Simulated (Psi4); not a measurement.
**InHCl2O (SMILES [OH][In]([Cl])[Cl]) at M06-2X/def2-SVP (core potential)**

What is the vertical ionisation energy of InHCl2O at M06-2X/def2-SVP (core potential)? 

Program for the calculation: Psi4 1.11.

5 further runs of the same task are left out: 5 that didn't finish. Runs told in other sessions of the task aren't counted.

## (1) Starting point

The species is InHCl2O (5 atoms), meant as a singlet with charge 0. As SMILES, `[OH][In]([Cl])[Cl]`. Geometry: relaxed at PBE0-D4/def2-TZVP.

Bond lengths: O1–In2 1.961 Å, In2–Cl3 2.307 Å, In2–Cl4 2.290 Å, O1–H5 0.962 Å. Angles: O1–In2–Cl3 119.6°, O1–In2–Cl4 119.8°, Cl3–In2–Cl4 120.6°, In2–O1–H5 111.7°.

## (2) A single-point energy at M06-2X/def2-SVP (core potential)

The input, run.py:

```python
import psi4

psi4.set_memory('2200 MB')
psi4.set_num_threads(1)
psi4.set_output_file('psi4.out', False)

molecule = psi4.geometry("""
0 1
O     -0.347800     1.510200    -0.137200
In    -0.087900    -0.432900    -0.100800
Cl     1.722600    -1.320600     1.019900
Cl    -1.580600    -1.801600    -1.170600
H      0.343600     1.971200     0.347200
symmetry c1
""")

options = {'basis': 'def2-SVP', 'puream': True, 'e_convergence': 1e-09, 'd_convergence': 1e-08, 'scf_type': 'pk', 'dft_radial_points': 99, 'dft_spherical_points': 590}
psi4.set_options(options)

result, w = psi4.energy("M06-2X", molecule=molecule, return_wfn=True)
print(f'M06-2X energy: {result:.10f} Eh')
```

Command:

```
python run.py
```

psi4.out:

```text
[...]
    !!!  WARNING: ECP capability is in beta. Please check occupations closely.  !!!
[...]
  Running in c1 symmetry.
[...]
  Nuclear repulsion =  300.404504641019855
[...]
  Multiplicity = 1
[...]
  Nalpha       = 32
  Nbeta        = 32
[...]
    Number of basis functions: 81
[...]
   @RKS iter   1: -1185.78446819816941   -1.18321e+00   8.60707e-03 ADIIS/DIIS
[...]
   @RKS iter  12: -1185.99901371386591   -3.63798e-12   5.61514e-09 DIIS
[...]
    Orbital Energies [Eh]
    ---------------------
    Doubly Occupied:
       1A   -102.635183     2A   -102.633713     3A    -19.637083
       4A     -9.804503     5A     -9.802899     6A     -7.529997
       7A     -7.528276     8A     -7.525750     9A     -7.525355
      10A     -7.524224    11A     -7.523890    12A     -4.940632
      13A     -3.323570    14A     -3.317024    15A     -3.313549
      16A     -1.087692    17A     -0.963477    18A     -0.960831
      19A     -0.941210    20A     -0.938414    21A     -0.927353
      22A     -0.885616    23A     -0.874944    24A     -0.558578
      25A     -0.488848    26A     -0.431871    27A     -0.413512
      28A     -0.411811    29A     -0.389043    30A     -0.388441
      31A     -0.385345    32A     -0.384605
[...]
  @RKS Final Energy: -1185.99901371386591
   => Energetics <=
    Nuclear Repulsion Energy =            300.4045046410198552
    One-Electron Energy =               -2308.9663990239328086
    Two-Electron Energy =                 861.7984636286612385
    DFT Exchange-Correlation Energy =     -39.2355829596142911
    Empirical Dispersion Energy =           0.0000000000000000
    VV10 Nonlocal Energy =                  0.0000000000000000
    Total Energy =                      -1185.9990137138659065
[...]
 Multipole Moments:
 ------------------------------------------------------------------------------------
     Multipole            Electronic (a.u.)      Nuclear  (a.u.)        Total (a.u.)
 ------------------------------------------------------------------------------------
 L = 1.  Multiply by 2.5417464519 to convert [e a0] to [Debye]
 Dipole X            :         -2.3251684            2.6672025            0.3420341
 Dipole Y            :         11.7782360          -11.3653844            0.4128516
 Dipole Z            :         -0.6897137            0.9433069            0.2535931
 Magnitude           :                                                    0.5930795
[...]
```

Standard output:

```text
M06-2X energy: -1185.9990137139 Eh
```

It took 28 s on 1 thread of Intel Xeon Platinum 8175M at 2.50GHz (Skylake/Cascade Lake), shared host; peak memory 1.4 GiB.

## (3) The doublet cation

The input, cl2hino.json:

```json
{
  "schema_name": "qcschema_input",
  "schema_version": 1,
  "molecule": {
    "schema_name": "qcschema_molecule",
    "schema_version": 2,
    "symbols": ["O", "In", "Cl", "Cl", "H"],
    "geometry": [-0.65724675, 2.85386439, -0.25927042, -0.16610693, -0.81806244, -0.19048439, 3.25524222, -2.49557232, 1.92733167, -2.98690111, -3.40453059, -2.2121134, 0.6493099, 3.72502814, 0.65611291],
    "molecular_charge": 1,
    "molecular_multiplicity": 2,
    "fix_symmetry": "c1"
  },
  "driver": "energy",
  "model": {
    "method": "m06-2x",
    "basis": "def2-SVP"
  },
  "keywords": {
    "reference": "uks",
    "puream": true,
    "e_convergence": 1e-09,
    "d_convergence": 1e-08,
    "scf_type": "pk",
    "dft_radial_points": 99,
    "dft_spherical_points": 590,
    "maxiter": 100
  }
}
```

Command:

```
psi4 --qcschema cl2hino.json -n 1 --memory 2200MB
```

stdout:

```text
[...]
    !!!  WARNING: ECP capability is in beta. Please check occupations closely.  !!!
[...]
  Running in c1 symmetry.
[...]
  Nuclear repulsion =  300.404504918511520
[...]
  Multiplicity = 2
[...]
  Nalpha       = 32
  Nbeta        = 31
[...]
    Number of basis functions: 81
[...]
   @UKS iter   1: -1185.36569172800341   -7.57514e-01   8.18963e-03 DIIS/ADIIS
[...]
   @UKS iter  37: -1185.56607264156560   -3.70619e-11   9.51976e-09 DIIS
[...]
   @S^2 Observed:                7.616935483E-01
[...]
    Orbital Energies [Eh]
    ---------------------
    Alpha Occupied:
       1A   -102.920469     2A   -102.910602     3A    -19.821283
       4A    -10.087123     5A    -10.077454     6A     -7.819017
       7A     -7.809306     8A     -7.808469     9A     -7.805902
      10A     -7.799723    11A     -7.796352    12A     -5.160249
      13A     -3.541123    14A     -3.538297    15A     -3.533050
      16A     -1.270564    17A     -1.207140    18A     -1.202781
      19A     -1.160187    20A     -1.155474    21A     -1.142702
      22A     -1.133046    23A     -1.124840    24A     -0.756494
      25A     -0.715997    26A     -0.681038    27A     -0.669165
      28A     -0.657930    29A     -0.654741    30A     -0.640331
      31A     -0.589543    32A     -0.572726
[...]
  @UKS Final Energy: -1185.56607264156560
   => Energetics <=
    Nuclear Repulsion Energy =            300.4045049185115204
    One-Electron Energy =               -2293.6427254497784816
    Two-Electron Energy =                 846.7203902652626084
    DFT Exchange-Correlation Energy =     -39.0482423755614647
    Empirical Dispersion Energy =           0.0000000000000000
    VV10 Nonlocal Energy =                  0.0000000000000000
    Total Energy =                      -1185.5660726415655972
  UHF NO Occupations:
  HONO-2 :   30  A 1.9998872
  HONO-1 :   31  A 1.9945543
[...]
 Multipole Moments:
 ------------------------------------------------------------------------------------
     Multipole            Electronic (a.u.)      Nuclear  (a.u.)        Total (a.u.)
 ------------------------------------------------------------------------------------
 L = 1.  Multiply by 2.5417464519 to convert [e a0] to [Debye]
 Dipole X            :         -2.0743416            2.6672026            0.5928610
 Dipole Y            :         10.8612417          -11.3653844           -0.5041427
 Dipole Z            :         -0.5894986            0.9433068            0.3538082
 Magnitude           :                                                    0.8548826
[...]
```

The result, in JSON:

```text
{
 "driver": "energy",
 "model": {
  "method": "m06-2x",
  "basis": "def2-SVP"
 },
 "success": true,
 "return_result": -1185.5660726415656,
 "properties": {
  "calcinfo_nbasis": 81,
  "calcinfo_nmo": 81,
  "calcinfo_nalpha": 32,
  "calcinfo_nbeta": 31,
  "calcinfo_natom": 5,
  "nuclear_repulsion_energy": 300.4045049185115,
  "return_energy": -1185.5660726415656,
  "scf_one_electron_energy": -2293.6427254497785,
  "scf_two_electron_energy": 846.7203902652626,
  "scf_xc_energy": -39.048242375561465,
  "scf_dipole_moment": [0.5928609987322799, -0.5041426885041052, 0.35380821334772117],
  "scf_total_energy": -1185.5660726415656,
  "scf_iterations": 37
 }
}
```

Wall time 1.7 min (1 thread of Intel Xeon Platinum 8175M at 2.50GHz (Skylake/Cascade Lake), shared host); peak memory 1.4 GiB.

## (4) What came out

At M06-2X/def2-SVP (core potential):

| quantity | value |
| --- | --- |
| singlet InHCl2O: total energy | -1185.99901 Eh |
| singlet InHCl2O: dipole moment | 1.51 D |
| singlet InHCl2O: HOMO energy | -10.47 eV |
| singlet InHCl2O: LUMO energy | -1.43 eV |
| singlet InHCl2O: HOMO–LUMO gap | 9.03 eV |
| doublet cation: total energy | -1185.56607 Eh |
| doublet cation: HOMO energy (highest over α and β) | -15.57 eV |
| doublet cation: LUMO energy (lowest over α and β) | -13.15 eV |
| doublet cation: ⟨S²⟩ | 0.762 |
| vertical ionisation energy (to the doublet cation) | 11.781 eV |

**Reading.** Removing an electron at fixed nuclei costs 11.78 eV (1137 kJ/mol). −ε(HOMO) before ionisation, 10.47 eV, is 1.32 eV below this ionisation energy.
